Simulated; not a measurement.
# C4F: one candidate of a structure search

The task: take a trial cell of C4F to zero force and stress.

Computed with an electronic-structure code (DFT PBE+D3(BJ), scalar-relativistic, plane waves, PAW, unless a step's input says otherwise).

1 further run of the same task is left out (it didn't finish).

**1. The system as given**

The structure is orthorhombic, space group Fmmm (No. 69). Conventional cell: a = 4.173 Å, b = 7.021 Å, c = 9.453 Å, α = 90.00°, β = 90.00°, γ = 90.00°. C (site symmetry m) has 1 F at 1.17 Å as nearest neighbours. F (site symmetry mmm) has 4 C at 1.17 Å as nearest neighbours.

Structure file:

```
C F
1.0
     0.00000    3.51042    4.72646
     2.08632    0.00000    4.72646
     2.08632    3.51042    0.00000
C F
4 1
Direct
  0.08276 0.72566 0.91724
  0.91724 0.27434 0.08276
  0.27434 0.91724 0.72566
  0.72566 0.08276 0.27434
  0.00000 0.00000 0.00000
```

A structure generator made this guess: random cell by space group and Wyckoff sites (Fmmm, No. 69). Lengths come from tabulated atomic sizes and are only a guess.

**2. Probe: one point on a coarse mesh**

Contents of input.yaml:

```yaml
crystal:
  lattice:
    - [0.0, 3.51042014, 4.72645611]
    - [2.08632078, 0.0, 4.72645611]
    - [2.08632078, 3.51042014, 0.0]
  atoms:
    - { symbol: C, position: [0.08275986, 0.72565808, 0.91724014] }
    - { symbol: C, position: [0.91724014, 0.27434192, 0.08275986] }
    - { symbol: C, position: [0.27434192, 0.91724014, 0.72565808] }
    - { symbol: C, position: [0.72565808, 0.08275986, 0.27434192] }
    - { symbol: F, position: [0.0, 0.0, 0.0] }
basis:
  ecutwfc: 420
kpoints:
  mp_grid: { grid: [6, 6, 6] }
hamiltonian:
  xc: pbe
  dispersion: d3bj
scf:
  occupations: { method: gaussian, width: 0.1 }
  lower_state_search: "off"
output:
  forces: true
  stress: true
  eigenvalues: true
```

On the command line:

```bash
$ dft run input.yaml --threads 1 --pin off --max-ram 2560MiB --backend cpu --events-out ev --progress --plain --runs-dir out
```

What it wrote (excerpt; [...] marks lines left out):

```text
[...]
SCF converged after 8 iterations
Free energy (F): -1769.895018 eV
[...]
E sigma→0 (E₀):  -1769.884112 eV
Entropy (-TS):   -0.021812 eV (-4.362 meV/atom)
Fermi energy:    2.247583 eV
[...]
--- Forces (eV/Å), atoms counted from 1 ---
  atom   1  C    -12.84351526    -0.00000000   -20.49976496
  atom   2  C     12.84351526     0.00000000    20.49976496
  atom   3  C    -12.84351526    -0.00000000    20.49976496
  atom   4  C     12.84351526     0.00000000   -20.49976496
  atom   5  F     -0.00000000     0.00000000     0.00000000
[...]
--- Stress (GPa, compression-positive) ---
       86.731009       0.000000      -0.000000
        0.000000      -6.962320       0.000000
       -0.000000       0.000000     172.191727
  P = ⅓ Tr σ = 83.9868 GPa (839.868 kbar)
--- Band table (eV; the first three rows and the last of 46) ---
  k-point 0: bands = ["-41.7640", "-27.1336", "-24.2619", "-17.9806", "-7.7043", "-5.0035", "-4.3845", "-1.1366", "-0.7387", "-0.1327", "1.3974", "1.8894", "2.4862", "5.2832", "6.4525", "6.5602", "8.0283"]
[...]
```

Run time: 3.8 s. Hardware: 1 thread of Intel Xeon Platinum 8259CL at 2.50GHz (Skylake/Cascade Lake), shared host; peak memory 0.38 GiB.

From the probe: pressure 84.0 GPa, largest force 24.19 eV/Å, gap on this mesh none (metal). A cheap, loose relaxation comes first.

**3. Spin check on a coarse mesh**

Contents of input.yaml:

```yaml
crystal:
  lattice:
    - [0.0, 3.51042014, 4.72645611]
    - [2.08632078, 0.0, 4.72645611]
    - [2.08632078, 3.51042014, 0.0]
  atoms:
    - { symbol: C, position: [0.08275986, 0.72565808, 0.91724014], spin: 1.0 }
    - { symbol: C, position: [0.91724014, 0.27434192, 0.08275986], spin: 1.0 }
    - { symbol: C, position: [0.27434192, 0.91724014, 0.72565808], spin: 1.0 }
    - { symbol: C, position: [0.72565808, 0.08275986, 0.27434192], spin: 1.0 }
    - { symbol: F, position: [0.0, 0.0, 0.0], spin: 1.0 }
basis:
  ecutwfc: 420
kpoints:
  mp_grid: { grid: [6, 6, 6] }
hamiltonian:
  xc: pbe
  dispersion: d3bj
scf:
  occupations: { method: gaussian, width: 0.1 }
  lower_state_search: "off"
output:
  forces: true
  stress: true
  eigenvalues: true
  populations: true
magnetization:
  spin_polarized: true
```

On the command line:

```bash
$ dft run input.yaml --threads 1 --pin off --max-ram 2560MiB --backend cpu --events-out ev --progress --plain --runs-dir out
```

What it wrote (excerpt; [...] marks lines left out):

```text
[...]
SCF converged after 23 iterations
Magnetization: 0.0008 μB (11.5004 up, 11.4996 down)
Absolute magnetization: 0.0009 μB (∫|ρ↑−ρ↓|, with the PAW one-centre terms)
Spin contamination: 0.0000 ħ² per cell (⟨S²⟩ above its minimum at these occupations)
[...]
  k-point 0 ↑: bands = ["-41.7643", "-27.1338", "-24.2621", "-17.9809", "-7.7046", "-5.0038", "-4.3848", "-1.1369", "-0.7390", "-0.1330", "1.3970", "1.8890", "2.4858", "5.2828", "6.4523", "6.5599", "8.0280", "8.2867", "13.7918"]
[...]
--- Löwdin populations: 5 sites ---
  site symbol       q [e]    m [muB]
     0      C      4.0609     0.0002
     1      C      4.0609     0.0002
     2      C      4.0609     0.0002
     3      C      4.0609     0.0002
     4      F      6.3759     0.0001
  spilling = 0.016538 (of n_electrons = 23.000000)
```

Wall time 19 s (1 thread of Intel Xeon Platinum 8259CL at 2.50GHz (Skylake/Cascade Lake), shared host); peak memory 0.42 GiB.

By site:

```csv
atom,Löwdin electrons
C1,4.06
C2,4.06
C3,4.06
C4,4.06
F5,6.38
```

The Löwdin counts miss 0.38 of the 23 electrons, which the atomic orbitals do not span, so they are no charges.

The same cell is solved with trial moments on C and F. The largest site moment that stays is 0.00 μB and the cell's total 0.00 μB. The workflow keeps spin only above 0.25 μB on a site, so the next run goes without spin.

[end of part 1 of 3]
